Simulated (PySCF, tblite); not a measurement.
# C₂H₉BrSi₂: geometry, infrared bands and NMR shifts

Aim: predict the infrared bands and NMR shifts of C₂H₉BrSi₂ (`[SiH3]C[SiH2]CBr`).

Programs: tblite 0.8.0 and PySCF 2.14.0, with density-fitted response routines of our own. Each step states its level of theory. These are calculated values for one molecule in the gas phase, unless marked as measured. Atoms are numbered from 0 throughout.

## 1. The molecule as given

14 atoms, charge 0, multiplicity 1; geometry from: force field or distance geometry start.

Bonds of the start (Å): Si0–C1 1.83, C1–Si2 1.86, Si2–C3 1.83, C3–Br4 1.97, Si0–H5 1.49, Si0–H6 1.49, Si0–H7 1.49, C1–H8 1.11, C1–H9 1.09, Si2–H10 1.48, Si2–H11 1.49, C3–H12 1.08, C3–H13 1.09.

## 2. Relaxing the molecule with GFN2-xTB

Job settings and geometry (Å):

```
{"job": {"kind": "relax", "xc": "GFN2-xTB", "basis": "xTB"}, "charge": 0, "multiplicity": 1}
Si    -1.816200     0.632000     0.257900
C     -0.890100    -0.915200    -0.062200
Si     0.752300    -0.462000    -0.796600
C      1.892300     0.471800     0.288200
Br     2.265600    -0.562600     1.919800
H     -2.098400     1.364900    -1.007700
H     -3.128200     0.321200     0.887700
H     -1.068600     1.538000     1.177300
H     -0.739300    -1.486100     0.876400
H     -1.446700    -1.569300    -0.731800
H      1.399900    -1.713400    -1.251900
H      0.516800     0.314800    -2.046200
H      2.858900     0.640700    -0.164400
H      1.501100     1.424700     0.631200
```

Started as:

```sh
$ OMP_NUM_THREADS=1 python probes_run.py task.json out
```

One launch serves the whole session: the jobs run in the order shown.

What it wrote:

```text
step      E/eV     max force
  0    -445.92940    2.594
  1    -446.08760    0.931
  2    -446.11720    0.471
  3    -446.13107    0.438
  4    -446.14321    0.292
  5    -446.15337    0.212
  6    -446.15961    0.171
  7    -446.16369    0.173
  8    -446.16716    0.155
  9    -446.17091    0.134
 10    -446.17423    0.152
 11    -446.17705    0.144
 12    -446.17941    0.130
 13    -446.18106    0.108
 14    -446.18220    0.093
 15    -446.18325    0.093
 16    -446.18456    0.134
 17    -446.18600    0.125
 18    -446.18716    0.086
 19    -446.18795    0.081
 20    -446.18866    0.066
 21    -446.18956    0.078
 22    -446.19050    0.070
 23    -446.19125    0.076
 24    -446.19177    0.064
 25    -446.19218    0.058
 26    -446.19254    0.056
 27    -446.19282    0.044
 28    -446.19303    0.033
 29    -446.19320    0.037
 30    -446.19333    0.031
 31    -446.19342    0.020
 32    -446.19348    0.019
 33    -446.19353    0.022
 34    -446.19359    0.023
 35    -446.19364    0.022
 36    -446.19369    0.018
 37    -446.19373    0.017
 38    -446.19377    0.018
 39    -446.19380    0.017
 40    -446.19384    0.021
 41    -446.19389    0.023
 42    -446.19396    0.020
 43    -446.19402    0.020
 44    -446.19407    0.020
 45    -446.19413    0.026
 46    -446.19421    0.031
 47    -446.19431    0.029
 48    -446.19441    0.030
 49    -446.19450    0.030
 50    -446.19459    0.030
 51    -446.19470    0.030
 52    -446.19479    0.025
 53    -446.19484    0.014
 54    -446.19486    0.014
 55    -446.19489    0.018
 56    -446.19495    0.023
 57    -446.19505    0.033
 58    -446.19516    0.029
 59    -446.19524    0.019
 60    -446.19530    0.021
 61    -446.19538    0.024
 62    -446.19550    0.039
 63    -446.19567    0.041
 64    -446.19579    0.025
 65    -446.19585    0.018
 66    -446.19590    0.018
 67    -446.19597    0.030
 68    -446.19611    0.046
 69    -446.19633    0.050
 70    -446.19656    0.043
 71    -446.19675    0.040
 72    -446.19693    0.036
 73    -446.19717    0.047
 74    -446.19748    0.055
 75    -446.19772    0.057
 76    -446.19786    0.041
 77    -446.19802    0.031
 78    -446.19816    0.027
 79    -446.19835    0.025
 80    -446.19848    0.017
 81    -446.19856    0.014
 82    -446.19858    0.015
 83    -446.19862    0.014
 84    -446.19866    0.010
 85    -446.19868    0.007
```

Hardware: 1 thread of Arm Neoverse N1, shared host.

Step by step: (not every step is listed)

| step | energy from step 0 (eV) | largest force (eV/Å) |
| --- | --- | --- |
| 0 | 0.0000 | 2.5935 |
| 1 | -0.1582 | 0.9314 |
| 2 | -0.1878 | 0.4712 |
| 3 | -0.2017 | 0.4385 |
| 4 | -0.2138 | 0.2918 |
| 5 | -0.2240 | 0.2124 |
| 6 | -0.2302 | 0.1715 |
| 7 | -0.2343 | 0.1732 |
| 8 | -0.2378 | 0.1545 |
| 15 | -0.2538 | 0.0934 |
| 22 | -0.2611 | 0.0698 |
| 29 | -0.2638 | 0.0371 |
| 36 | -0.2643 | 0.0185 |
| 43 | -0.2646 | 0.0203 |
| 50 | -0.2652 | 0.0302 |
| 57 | -0.2656 | 0.0326 |
| 64 | -0.2664 | 0.0253 |
| 71 | -0.2674 | 0.0398 |
| 78 | -0.2688 | 0.0272 |
| 80 | -0.2691 | 0.0168 |
| 81 | -0.2692 | 0.0142 |
| 82 | -0.2692 | 0.0148 |
| 83 | -0.2692 | 0.0143 |
| 84 | -0.2693 | 0.0103 |
| 85 | -0.2693 | 0.0071 |

Close pairs (by a distance rule), those that changed most:

| bond | before (Å) | after (Å) | change (Å) |
| --- | --- | --- | --- |
| Si2–C3 | 1.830 | 1.912 | +0.082 |
| Si0–C1 | 1.831 | 1.906 | +0.075 |
| C1–Si2 | 1.855 | 1.893 | +0.038 |
| Si0–H7 | 1.492 | 1.464 | -0.028 |
| Si0–H6 | 1.488 | 1.464 | -0.024 |
| Si0–H5 | 1.489 | 1.466 | -0.023 |
| Si2–H11 | 1.490 | 1.468 | -0.022 |
| C1–H8 | 1.109 | 1.091 | -0.018 |

The final coordinates are the input of the step that follows.

## 3. Infrared spectrum with GFN2-xTB

Job settings and geometry (Å):

```
{"job": {"kind": "ir", "xc": "GFN2-xTB", "basis": "xTB"}, "charge": 0, "multiplicity": 1}
Si    -1.852920     0.670000     0.399178
C     -0.880226    -0.881922    -0.129281
Si     0.808322    -0.588959    -0.934339
C      1.875651     0.500729     0.217910
Br     2.001399    -0.326451     1.979887
H     -2.042162     1.541725    -0.764292
H     -3.151993     0.255606     0.931835
H     -1.119406     1.399611     1.434816
H     -0.747378    -1.516105     0.748481
H     -1.492891    -1.456615    -0.823780
H      1.538741    -1.847382    -1.126730
H      0.710563     0.150333    -2.198379
H      2.897284     0.609613    -0.135306
H      1.454337     1.489344     0.377834
```

What it wrote:

```text
mode    cm-1     km/mol
  1      32.2      1.21
  2      70.4      1.72
  3     112.6      0.68
  4     129.9      1.22
  5     161.8      0.38
  6     230.0      2.40
  7     443.4     24.10
  8     494.4     18.77
  9     516.2     35.66
 10     523.9     19.10
 11     604.4     35.07
 12     640.4     20.63
 13     685.2     95.58
 14     707.1     45.54
 15     733.1     53.60
 16     759.7    187.45
 17     768.0    312.51
 18     787.5    358.70
 19     793.9    232.15
 20     802.2    322.80
 21     835.5     90.92
 22    1019.8      3.34
 23    1085.9      8.76
 24    1138.1     91.95
 25    1178.2      6.56
 26    1432.8     18.21
 27    1447.6      4.91
 28    2229.0    117.85
 29    2243.0    250.46
 30    2246.6    547.77
 31    2259.9    422.81
 32    2265.3    183.79
 33    2970.9     41.68
 34    2984.5     16.48
 35    3013.7      9.77
 36    3015.7     13.64
```

The strongest bands and the atoms that carry them (share of the mass-weighted mode):

| cm⁻¹ | km/mol | atoms |
| --- | --- | --- |
| 760 | 187.4 | H10 18 %, H7 15 %, Si2 13 %, C1 11 % |
| 768 | 312.5 | H10 33 %, H11 33 %, H6 12 %, H5 11 % |
| 788 | 358.7 | H5 43 %, H6 29 % |
| 794 | 232.2 | H7 47 %, H5 21 %, H6 15 % |
| 802 | 322.8 | H7 30 %, H6 29 %, Si0 15 % |
| 2243 | 250.5 | H10 67 %, H5 19 % |
| 2247 | 547.8 | H5 55 %, H11 39 % |
| 2260 | 422.8 | H7 53 %, H6 41 % |

## 4. Nuclear shieldings: PBE0/pcSseg-1

Same as in step 3 but for these lines:

```diff
@@ -1,2 +1,2 @@
-{"job": {"kind": "ir", "xc": "GFN2-xTB", "basis": "xTB"}, "charge": 0, "multiplicity": 1}
+{"job": {"kind": "nmr", "xc": "PBE0", "basis": "pcSseg-1"}, "charge": 0, "multiplicity": 1}
 Si    -1.852920     0.670000     0.399178
```

With the program's defaults for keys left out, this is: GIAO PBE0/pcSseg-1 NMR shielding, non-relativistic, gas phase.

What it wrote:

```text
coarse grid: 52768 points
cycle   1  E = -3233.7859694104  dE = -1.167e+00  |g| = 7.478e-01  |ddm| = 3.319e+00
cycle   2  E = -3233.7821054303  dE =  3.864e-03  |g| = 4.849e-01  |ddm| = 5.915e-01
cycle   3  E = -3233.8145391204  dE = -3.243e-02  |g| = 1.648e-01  |ddm| = 4.641e-01
cycle   4  E = -3233.8214523444  dE = -6.913e-03  |g| = 2.715e-02  |ddm| = 1.618e-01
cycle   5  E = -3233.8215817300  dE = -1.294e-04  |g| = 3.822e-03  |ddm| = 2.386e-02
cycle   6  E = -3233.8215845187  dE = -2.789e-06  |g| = 1.590e-03  |ddm| = 5.350e-03
final grid: 107696 points
cycle   7  E = -3233.8215731023  dE =  7.194e-07  |g| = 2.308e-03  |ddm| = 3.725e-03
cycle   8  E = -3233.8215712099  dE =  1.892e-06  |g| = 3.509e-03  |ddm| = 4.875e-03
cycle   9  E = -3233.8215745403  dE = -3.330e-06  |g| = 1.599e-04  |ddm| = 2.995e-03
cycle  10  E = -3233.8215745445  dE = -4.156e-09  |g| = 1.346e-05  |ddm| = 1.615e-04
cycle  11  E = -3233.8215745445  dE = -4.820e-11  |g| = 5.146e-06  |ddm| = 2.092e-05
converged SCF energy = -3233.8215745445

GIAO shielding tensors (ppm)
atom      isotropic    diamagn.    paramagn.     s11        s22        s33       span
  0 Si     426.042     879.561    -453.519    402.964    407.988    467.172     64.208
  1 C      201.820     257.152     -55.332    195.856    198.484    211.122     15.266
  2 Si     386.635     879.436    -492.801    350.873    388.726    420.307     69.433
  3 C      163.895     251.937     -88.042    142.863    152.230    196.593     53.730
  4 Br    2474.788    3123.143    -648.355   2128.293   2249.638   3046.434    918.141
  5 H       27.858      29.173      -1.314     24.377     25.803     33.395      9.017
  6 H       27.631      28.510      -0.879     23.920     25.073     33.901      9.980
  7 H       27.674      29.531      -1.857     23.004     28.547     31.471      8.467
  8 H       31.183      31.513      -0.330     25.846     29.829     37.874     12.029
  9 H       32.008      30.514       1.494     26.012     28.695     41.318     15.306
 10 H       27.297      28.743      -1.445     23.263     25.415     33.214      9.951
 11 H       27.276      29.276      -1.999     23.630     24.976     33.224      9.594
 12 H       28.918      29.059      -0.141     21.489     27.398     37.867     16.378
 13 H       28.993      31.154      -2.161     23.965     26.458     36.556     12.591
```

Run time: 42 s. Hardware: 1 thread of Arm Neoverse N1, shared host; peak memory 0.83 GiB.

The references, computed at this level on geometries of the same kind, shield at (ppm): 1H TMS 31.72, 13C TMS 186.9, 29Si TMS 349.2, 79Br HBr 2622. Their shielding less the atom's gives the shift. The references are single molecules in the gas phase. Atoms listed in one row are averaged.

| atoms | environment | σ (ppm) | δ (ppm) | δ scaled to CDCl3 |
| --- | --- | --- | --- | --- |
| C3 | sp3 CH2 bonded to Br and Si | 163.9 | 23.0 | 5.7 |
| C1 | sp3 CH2 bonded to 2 Si | 201.8 | -14.9 | -16.5 |
| H10, H11 | hydrogen on a silicon bonded to 2 C | 27.29 | 4.43 | – |
| H5, H6, H7 | hydrogen on a silicon bonded to C | 27.72 | 4.00 | – |
| H12, H13 | hydrogen on an sp3 CH2 bonded to Br and Si | 28.96 | 2.76 | 2.71 |
| H8, H9 | hydrogen on an sp3 CH2 bonded to 2 Si | 31.60 | 0.12 | 0.22 |
| Si2 | silicon bonded to 2 C, 2 H | 386.6 | -37.5 | – |
| Si0 | silicon bonded to C, 3 H | 426.0 | -76.9 | – |
| Br4 | bromine bonded to C | 2475 | 147 | – |

The scaled column applies a straight-line fit of computed shieldings to shifts measured in CDCl3, with any fitted terms for Cl, Br or S neighbours (root-mean-square error 0.16 ppm for H, 1.9 ppm for C).

Charges from the same density, by scheme (e):

| atoms | Mulliken | IAO | Hirshfeld | ESP fit |
| --- | --- | --- | --- | --- |
| Si0 | 0.48 | 0.60 | 0.31 | 0.49 |
| C1 | -0.85 | -0.82 | -0.25 | -0.58 |
| Si2 | 0.70 | 0.78 | 0.33 | 0.60 |
| C3 | -0.50 | -0.58 | -0.14 | -0.72 |
| Br4 | -0.19 | -0.06 | -0.04 | -0.06 |

Mayer bond orders: Si0–C1 0.91, C1–Si2 0.93, Si2–C3 0.84, C3–Br4 0.99.

## 5. What came out

| quantity | value |
| --- | --- |
| strongest single infrared mode (GFN2-xTB) | 2247 cm⁻¹, 548 km/mol |
| zero-point energy (GFN2-xTB) | 59.1 kcal/mol |
| 13C shifts against TMS (PBE0/pcSseg-1) | 23.0, -14.9 ppm |
| 1H shifts against TMS (PBE0/pcSseg-1, means over atoms taken as alike) | 4.43, 4.00, 2.76, 0.12 ppm |
| 29Si shifts against TMS (PBE0/pcSseg-1) | -37.5, -76.9 ppm |
| 79Br shifts against HBr (PBE0/pcSseg-1) | 147 ppm |

**Reading.** The optimisation took 85 steps and gained 0.269 eV; among the close pairs (by a distance rule), Si2–C3 changed most, from 1.830 to 1.912 Å. All 36 modes are real, so the xTB geometry is a minimum. GFN2-xTB is a fitted tight-binding method: band positions and strengths are rough. Its intensities can rank the bands wrongly. C3 stands next to heavy halogen, whose spin-orbit shielding this run leaves out, so the computed shift lies too far downfield, most of all for carbon beside Br or I. At PBE0/pcSseg-1: The largest span, 918 ppm, is at Br4, where the paramagnetic term is -648 ppm. Spin-orbit coupling is left out, which matters for shieldings and couplings at and beside the heavy atoms.
